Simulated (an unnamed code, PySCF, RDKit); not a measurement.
# C3H10FPSi: ranking a sample of isomers, part 2 of 2

A sample of isomers of C3H10FPSi is drawn. Aim: find which of them has the lowest free energy at 298.15 K, then its properties. The sample is small against all isomers, and the most stable one of this formula need not be in it.

xtb, the unnamed code and PySCF; isolated molecules. Earlier steps stand in the parts before.

### Step 12. Putting it together

Energies in kcal/mol from c477b; G adds the thermal terms to the CCSD(T)/def2-SVP + MP2/def2-TZVPP - MP2/def2-SVP energy. The columns left of the relaxed level are at the tight-binding geometries.

```csv
label,SMILES,spin,GFN2-xTB,HF/STO-3G,r2SCAN-D4/def2-SVP,PBE-D3(BJ)/def2-SVP,HF/def2-SVP,MP2/def2-SVP,CCSD(T)/def2-SVP + MP2/def2-TZVPP - MP2/def2-SVP,G,share at equilibrium,T1
c477b,CC(C)[Si@H](F)P,singlet,0.0,0.0,0.0,0.0,0.0,0.0,0.0,0.0,100.0 %,0.010
c823d,C[C@H](CF)[SiH2]P,singlet,37.9,19.6,43.6,42.4,44.3,47.2,49.5,48.0,< 0.1 %,0.010
```

Lowest found: c477b, `CC(C)[Si@H](F)P`, a singlet. Bond lengths: C1–C2 1.538 Å, C2–C3 1.536 Å, C2–Si6 1.895 Å, F4–Si6 1.650 Å, P5–Si6 2.276 Å, C1–H7 1.108 Å, C1–H8 1.111 Å, C1–H9 1.111 Å, C2–H10 1.115 Å, C3–H11 1.111 Å, C3–H12 1.109 Å, C3–H13 1.111 Å, Si6–H14 1.507 Å, P5–H15 1.443 Å, P5–H16 1.443 Å. Some angles: C1–C2–C3 112.4°, C1–C2–Si6 109.9°, C3–C2–Si6 111.5°, C2–Si6–F4 107.2°, C2–Si6–P5 116.0°, F4–Si6–P5 107.3°, C1–C2–H10 108.6°, C3–C2–H10 108.8°, Si6–C2–H10 105.3°, C2–C1–H7 111.7°.

```xyz
16

C    -0.8244    2.0961   -1.1011
C     0.3757    1.1580   -0.8888
C     0.3323   -0.0659   -1.8158
F     0.4840    2.0322    1.8294
P     2.3290   -0.5440    1.5271
Si    0.4824    0.6466    0.9331
H    -0.7785    2.9792   -0.4332
H    -0.8627    2.4617   -2.1495
H    -1.7835    1.5724   -0.9008
H     1.3128    1.7269   -1.0902
H    -0.5598   -0.6965   -1.6133
H     1.2292   -0.7086   -1.7039
H     0.2751    0.2452   -2.8805
H    -0.7332   -0.1502    1.3308
H     3.1535    0.0897    0.5270
H     1.9499   -1.6145    0.6369
```

### Step 13. Density, orbitals and dipole (PBE0/def2-SVPD)

Contents of input.yaml:

```yaml
crystal:
  periodic: [false, false, false]
  atoms:
    - {symbol: C, position_ang: [-0.824437, 2.096068, -1.101131]}
    - {symbol: C, position_ang: [0.375699, 1.157993, -0.888820]}
    - {symbol: C, position_ang: [0.332269, -0.065888, -1.815770]}
    - {symbol: F, position_ang: [0.483993, 2.032163, 1.829385]}
    - {symbol: P, position_ang: [2.328989, -0.543950, 1.527138]}
    - {symbol: Si, position_ang: [0.482369, 0.646575, 0.933076]}
    - {symbol: H, position_ang: [-0.778537, 2.979189, -0.433187]}
    - {symbol: H, position_ang: [-0.862707, 2.461721, -2.149521]}
    - {symbol: H, position_ang: [-1.783537, 1.572412, -0.900823]}
    - {symbol: H, position_ang: [1.312754, 1.726898, -1.090177]}
    - {symbol: H, position_ang: [-0.559807, -0.696524, -1.613257]}
    - {symbol: H, position_ang: [1.229221, -0.708596, -1.703937]}
    - {symbol: H, position_ang: [0.275129, 0.245215, -2.880479]}
    - {symbol: H, position_ang: [-0.733187, -0.150206, 1.330754]}
    - {symbol: H, position_ang: [3.153503, 0.089709, 0.526986]}
    - {symbol: H, position_ang: [1.949928, -1.614531, 0.636855]}
basis:
  gaussian: {orbitals: def2-SVPD}
hamiltonian: {xc: {name: PBE0}}
output: {forces: true, orbitals: {seedname: orbitals}}
```

Started as:

```bash
$ dft run input.yaml --threads 4 --pin off --max-ram 7830MiB --events-out events.jsonl --progress --plain --runs-dir runs
```

Output, cut to the lines that bear on the results:

```text
Warning: RAYON_NUM_THREADS=4 ignored (pool sized by the plan → 4); use --threads N
Functional definition: PBE0
  name "PBE0"
[...]
1822 factors; their error is unknown
[...]
mean field -23136.74405679 eV, -850.2596614385 hartree, gradient 1.6e-5 eV, S^2 0.000000; 0 other end points of the search recorded, 0 dependent functions left out
[...]
reference -23136.74409858 eV, -850.2596629743 hartree; 33, 33 occupied and 178, 178 virtual orbitals, 1822 factors
[...]
Atom 11 at     1.229221    -0.708596    -1.703937 Å, force    -0.253687     0.195823    -0.037903 eV/Å
Atom 12 at     0.275129     0.245215    -2.880479 Å, force     0.018204    -0.067960     0.316957 eV/Å
Atom 13 at    -0.733187    -0.150206     1.330754 Å, force     0.156691     0.145794    -0.009816 eV/Å
Atom 14 at     3.153503     0.089709     0.526986 Å, force    -0.105022    -0.110951     0.200652 eV/Å
Atom 15 at     1.949928    -1.614531     0.636855 Å, force     0.065495     0.157213     0.181963 eV/Å
Dipole moment:    -0.030209    -0.171944    -0.478117 e Å
```

Run time: 6.6 s. Hardware: 4 threads of Arm Neoverse V1, shared host; peak memory 0.71 GiB.

### Step 14. Electronic excitations (TD-PBE0/def2-SVPD)

An in-house driver calls PySCF's response routines at TD-PBE0/def2-SVPD; it has no typed input.

Output:

```text
coarse grid: 13792 points
cycle   1  E = -850.0935651512  dE =  7.357e-02  |g| = 5.544e-01  |ddm| = 4.907e+00
cycle   2  E = -850.0266942236  dE =  6.687e-02  |g| = 8.470e-01  |ddm| = 1.498e+00
cycle   3  E = -850.1573916126  dE = -1.307e-01  |g| = 7.401e-02  |ddm| = 8.079e-01
cycle   4  E = -850.1584222500  dE = -1.031e-03  |g| = 2.986e-02  |ddm| = 1.281e-01
cycle   5  E = -850.1586301242  dE = -2.079e-04  |g| = 6.239e-03  |ddm| = 4.240e-02
cycle   6  E = -850.1586403553  dE = -1.023e-05  |g| = 1.900e-03  |ddm| = 1.400e-02
cycle   7  E = -850.1586413789  dE = -1.024e-06  |g| = 3.611e-04  |ddm| = 3.677e-03
final grid: 122800 points
cycle   8  E = -850.2597972868  dE = -2.858e-05  |g| = 6.505e-03  |ddm| = 1.001e-01
cycle   9  E = -850.2597900428  dE =  7.244e-06  |g| = 8.285e-03  |ddm| = 2.070e-02
cycle  10  E = -850.2598091585  dE = -1.912e-05  |g| = 5.958e-04  |ddm| = 1.135e-02
cycle  11  E = -850.2598092386  dE = -8.006e-08  |g| = 1.805e-04  |ddm| = 9.900e-04
cycle  12  E = -850.2598092445  dE = -5.986e-09  |g| = 6.211e-05  |ddm| = 2.962e-04
cycle  13  E = -850.2598092452  dE = -6.646e-10  |g| = 1.989e-05  |ddm| = 9.044e-05
converged SCF energy = -850.2598092452

Static polarisability (au): isotropic 92.765, principal 79.327 86.761 112.209

Singlet excitations
state   eV       nm        f      main configurations
  1   6.2419    198.6   0.01128   H->L 0.85, H->L+1 0.11
  2   6.6737    185.8   0.01481   H->L+1 0.79, H->L 0.09
  3   6.8090    182.1   0.01889   H->L+2 0.91
  4   7.1750    172.8   0.25382   H->L+3 0.75, H-1->L 0.12
  5   7.4187    167.1   0.08739   H-1->L 0.76, H->L+3 0.09
  6   7.5666    163.9   0.00952   H->L+4 0.77, H-1->L+2 0.14
  7   7.8255    158.4   0.01028   H-1->L+2 0.47, H-1->L+1 0.28
  8   7.8510    157.9   0.02473   H-2->L 0.68

Triplet excitations (Tamm-Dancoff, eV): 5.5691 5.6443 6.3151
```

The roots found:

```csv
excited state,energy (eV),strength
1,6.242,0.0113
2,6.674,0.0148
3,6.809,0.0189
4,7.175,0.2538
5,7.419,0.0874
6,7.567,0.0095
7,7.825,0.0103
8,7.851,0.0247
```

### Step 15. NMR shieldings (GIAO PBE0/pcSseg-1)

An in-house driver calls PySCF's response routines at GIAO PBE0/pcSseg-1; it has no typed input.

Output:

```text
coarse grid: 13792 points
cycle   1  E = -850.4387145980  dE =  1.197e-01  |g| = 6.049e-01  |ddm| = 3.357e+00
cycle   2  E = -850.3700467662  dE =  6.867e-02  |g| = 9.115e-01  |ddm| = 1.213e+00
cycle   3  E = -850.5093147621  dE = -1.393e-01  |g| = 7.382e-02  |ddm| = 7.525e-01
cycle   4  E = -850.5102854468  dE = -9.707e-04  |g| = 3.157e-02  |ddm| = 8.526e-02
cycle   5  E = -850.5104985953  dE = -2.131e-04  |g| = 5.831e-03  |ddm| = 2.927e-02
cycle   6  E = -850.5105067833  dE = -8.188e-06  |g| = 2.460e-03  |ddm| = 9.783e-03
final grid: 122800 points
cycle   7  E = -850.5507711574  dE = -2.269e-05  |g| = 8.600e-03  |ddm| = 2.720e-02
cycle   8  E = -850.5507559034  dE =  1.525e-05  |g| = 1.145e-02  |ddm| = 2.096e-02
cycle   9  E = -850.5507914012  dE = -3.550e-05  |g| = 6.775e-04  |ddm| = 1.194e-02
cycle  10  E = -850.5507914846  dE = -8.341e-08  |g| = 2.241e-04  |ddm| = 7.191e-04
cycle  11  E = -850.5507914921  dE = -7.536e-09  |g| = 6.558e-05  |ddm| = 1.876e-04
cycle  12  E = -850.5507914928  dE = -6.739e-10  |g| = 1.708e-05  |ddm| = 6.217e-05
converged SCF energy = -850.5507914928

GIAO shielding tensors (ppm)
atom      isotropic    diamagn.    paramagn.     s11        s22        s33       span
  0 C      164.351     246.327     -81.976    154.207    155.066    183.782     29.576
  1 C      159.384     254.071     -94.687    152.554    159.552    166.048     13.494
  2 C      166.347     249.379     -83.032    152.202    162.742    184.095     31.893
  3 F      377.377     469.108     -91.732    359.470    371.178    401.482     42.011
  4 P      583.430     967.482    -384.052    524.955    582.703    642.632    117.677
  5 Si     306.298     879.013    -572.716    241.370    310.833    366.690    125.320
  6 H       29.357      28.615       0.741     24.029     28.324     35.717     11.689
  7 H       29.776      28.246       1.530     25.262     27.278     36.788     11.526
  8 H       30.234      29.922       0.312     26.632     27.928     36.143      9.510
  9 H       30.101      32.101      -2.000     26.842     28.704     34.758      7.917
 10 H       30.458      31.712      -1.254     27.034     28.117     36.224      9.190
 11 H       30.068      31.680      -1.611     24.598     29.752     35.855     11.257
 12 H       29.932      29.756       0.176     25.775     27.307     36.713     10.938
 13 H       25.932      30.285      -4.353     23.896     24.093     29.808      5.912
 14 H       29.361      30.207      -0.846     25.035     27.293     35.755     10.720
 15 H       29.614      31.046      -1.432     24.946     27.849     36.048     11.102
```

Isotropic shieldings, averaged over atoms that the bond graph makes equivalent (absolute, not shifts):

```csv
atoms,shielding (ppm)
"C1, C3",165.3
C2,159.4
F4,377.4
P5,583.4
Si6,306.3
"H7, H8, H9, H11, H12, H13",29.97
H10,30.10
H14,25.93
"H15, H16",29.49
```

### Step 16. The cation at the same geometry (PBE0/def2-SVPD)

Contents of input.yaml:

```yaml
crystal:
  periodic: [false, false, false]
  atoms:
    - symbol: C
      position_ang: [-0.824437, 2.096068, -1.101131]
    - symbol: C
      position_ang: [0.375699, 1.157993, -0.888820]
    - symbol: C
      position_ang: [0.332269, -0.065888, -1.815770]
    - symbol: F
      position_ang: [0.483993, 2.032163, 1.829385]
    - symbol: P
      position_ang: [2.328989, -0.543950, 1.527138]
    - symbol: Si
      position_ang: [0.482369, 0.646575, 0.933076]
    - symbol: H
      position_ang: [-0.778537, 2.979189, -0.433187]
    - symbol: H
      position_ang: [-0.862707, 2.461721, -2.149521]
    - symbol: H
      position_ang: [-1.783537, 1.572412, -0.900823]
    - symbol: H
      position_ang: [1.312754, 1.726898, -1.090177]
    - symbol: H
      position_ang: [-0.559807, -0.696524, -1.613257]
    - symbol: H
      position_ang: [1.229221, -0.708596, -1.703937]
    - symbol: H
      position_ang: [0.275129, 0.245215, -2.880479]
    - symbol: H
      position_ang: [-0.733187, -0.150206, 1.330754]
    - symbol: H
      position_ang: [3.153503, 0.089709, 0.526986]
    - symbol: H
      position_ang: [1.949928, -1.614531, 0.636855]
basis:
  gaussian: {orbitals: def2-SVPD}
total_charge: 1
hamiltonian: {xc: {name: PBE0}}
magnetization: {spin_polarized: true, initial_magnetization: 1}
```

Started as:

```bash
$ dft run input.yaml --threads 4 --pin off --max-ram 7830MiB --events-out events.jsonl --progress --plain --runs-dir runs
```

Output, cut to the lines that bear on the results:

```text
Warning: RAYON_NUM_THREADS=4 ignored (pool sized by the plan → 4); use --threads N
Functional definition: PBE0
  name "PBE0"
[...]
1822 factors; their error is unknown
[...]
mean field -23127.34863350 eV, -849.9143860013 hartree, gradient 2.8e-5 eV, S^2 0.761782; 2 other end points of the search recorded, 0 dependent functions left out
reference -23127.34867302 eV, -849.9143874536 hartree; 33, 32 occupied and 178, 179 virtual orbitals, 1822 factors
Total energy: -23127.34867302 eV, -849.9143874536 hartree
```

It took 12 s on 4 threads of Arm Neoverse V1, shared host; peak memory 0.89 GiB.

Difference from the parent: 9.40 eV.

### Step 17. The anion at the same geometry (PBE0/def2-SVPD)

input.yaml, as its differences from that of step 16:

```diff
@@ -36,5 +36,11 @@
 basis:
-  gaussian: {orbitals: def2-SVPD}
-total_charge: 1
-hamiltonian: {xc: {name: PBE0}}
-magnetization: {spin_polarized: true, initial_magnetization: 1}
+  gaussian:
+    orbitals: def2-SVPD
+scf:
+  lower_state_search: off
+total_charge: -1
+magnetization:
+  spin_polarized: true
+  initial_magnetization: 1
+hamiltonian:
+  xc: {name: PBE0}
```

Started as:

```bash
$ dft run input.yaml --threads 4 --pin off --max-ram 7830MiB --events-out events.jsonl --progress --plain --runs-dir runs
```

Output, cut to the lines that bear on the results:

```text
Warning: RAYON_NUM_THREADS=4 ignored (pool sized by the plan → 4); use --threads N
Functional definition: PBE0
  name "PBE0"
[...]
1822 factors; their error is unknown
[...]
mean field -23135.34524892 eV, -850.2082561976 hartree, gradient 7.5e-6 eV, S^2 0.751671; 0 other end points of the search recorded, 0 dependent functions left out
reference -23135.34529434 eV, -850.2082578665 hartree; 34, 33 occupied and 177, 178 virtual orbitals, 1822 factors
Total energy: -23135.34529434 eV, -850.2082578665 hartree
Checks for a lower state left out: stability, starts, cluster_reference, orbital_swaps, neighbouring_geometries, increment
```

Run time: 9.6 s. Hardware: 4 threads of Arm Neoverse V1, shared host; peak memory 0.8 GiB.

Parent less the species with the added electron: -1.40 eV. The extra electron isn't bound at this geometry, so the number measures the basis, not the molecule.

### Step 18. The triplet at the same geometry (PBE0/def2-SVPD)

Contents of input.yaml:

```yaml
crystal:
  periodic: [false, false, false]
  atoms:
    - {symbol: C, position_ang: [-0.824437, 2.096068, -1.101131]}
    - {symbol: C, position_ang: [0.375699, 1.157993, -0.888820]}
    - {symbol: C, position_ang: [0.332269, -0.065888, -1.815770]}
    - {symbol: F, position_ang: [0.483993, 2.032163, 1.829385]}
    - {symbol: P, position_ang: [2.328989, -0.543950, 1.527138]}
    - {symbol: Si, position_ang: [0.482369, 0.646575, 0.933076]}
    - {symbol: H, position_ang: [-0.778537, 2.979189, -0.433187]}
    - {symbol: H, position_ang: [-0.862707, 2.461721, -2.149521]}
    - {symbol: H, position_ang: [-1.783537, 1.572412, -0.900823]}
    - {symbol: H, position_ang: [1.312754, 1.726898, -1.090177]}
    - {symbol: H, position_ang: [-0.559807, -0.696524, -1.613257]}
    - {symbol: H, position_ang: [1.229221, -0.708596, -1.703937]}
    - {symbol: H, position_ang: [0.275129, 0.245215, -2.880479]}
    - {symbol: H, position_ang: [-0.733187, -0.150206, 1.330754]}
    - {symbol: H, position_ang: [3.153503, 0.089709, 0.526986]}
    - {symbol: H, position_ang: [1.949928, -1.614531, 0.636855]}
basis:
  gaussian: {orbitals: def2-SVPD}
magnetization: {spin_polarized: true, initial_magnetization: 2}
hamiltonian: {xc: {name: PBE0}}
```

Started as:

```bash
$ dft run input.yaml --threads 4 --pin off --max-ram 7830MiB --events-out events.jsonl --progress --plain --runs-dir runs
```

Output, cut to the lines that bear on the results:

```text
Warning: RAYON_NUM_THREADS=4 ignored (pool sized by the plan → 4); use --threads N
Functional definition: PBE0
  name "PBE0"
[...]
1822 factors; their error is unknown
[...]
mean field -23131.13734374 eV, -850.0536185344 hartree, gradient 7.0e-6 eV, S^2 2.006210; 14 other end points of the search recorded, 0 dependent functions left out
reference -23131.13738613 eV, -850.0536200921 hartree; 34, 32 occupied and 177, 179 virtual orbitals, 1822 factors
Total energy: -23131.13738613 eV, -850.0536200921 hartree
```

Run time: 55 s. Hardware: 4 threads of Arm Neoverse V1, shared host; peak memory 1.3 GiB.

It lies 5.61 eV above the singlet.

### Step 19. Outcome

What follows sums up all 2 parts.

| quantity | value |
| --- | --- |
| lowest structure found | CC(C)[Si@H](F)P, singlet |
| next finalist | C[C@H](CF)[SiH2]P, singlet, 48.0 kcal/mol higher in G |
| share at equilibrium, among the finalists | 100.0 % |
| funnel | 18 starts, 18 minima at GFN2-xTB, 6 screening runs (2 of them triplets), 3 relaxed, 2 ranked |
| dipole moment (PBE0/def2-SVPD) | 2.44 D |
| HOMO energy (PBE0/def2-SVPD) | -7.55 eV |
| LUMO energy (PBE0/def2-SVPD) | 0.04 eV |
| HOMO–LUMO gap (PBE0/def2-SVPD) | 7.59 eV |
| lowest excitation (TD-PBE0/def2-SVPD) | 6.24 eV (f = 0.011) |
| strongest of the states computed, same level | 7.17 eV (f = 0.254) |
| lowest triplet excitation, same level, Tamm-Dancoff | 5.57 eV |
| vertical ionisation energy | 9.40 eV |
| vertical electron affinity | -1.40 eV (unbound: the value depends on the basis) |
| vertical triplet less singlet | +5.61 eV |

**Reading.** The lowest structure found is `CC(C)[Si@H](F)P`. The margin of 48.0 kcal/mol over the next finalist is beyond the usual error of the last level; it says nothing of structures that weren't ranked. GFN2-xTB, HF/STO-3G, r2SCAN-D4/def2-SVP, PBE-D3(BJ)/def2-SVP, HF/def2-SVP and MP2/def2-SVP already put its bonding pattern lowest among the structures in one piece. Lowest found is not proven lowest: the search is finite, and each finalist counts with one conformer. Only 5 drawn patterns were tried, so whole families of isomers are missing, and the result ranks this sample alone. The lowest isomer need not be the one that is made and kept in a bottle, which depends on barriers.
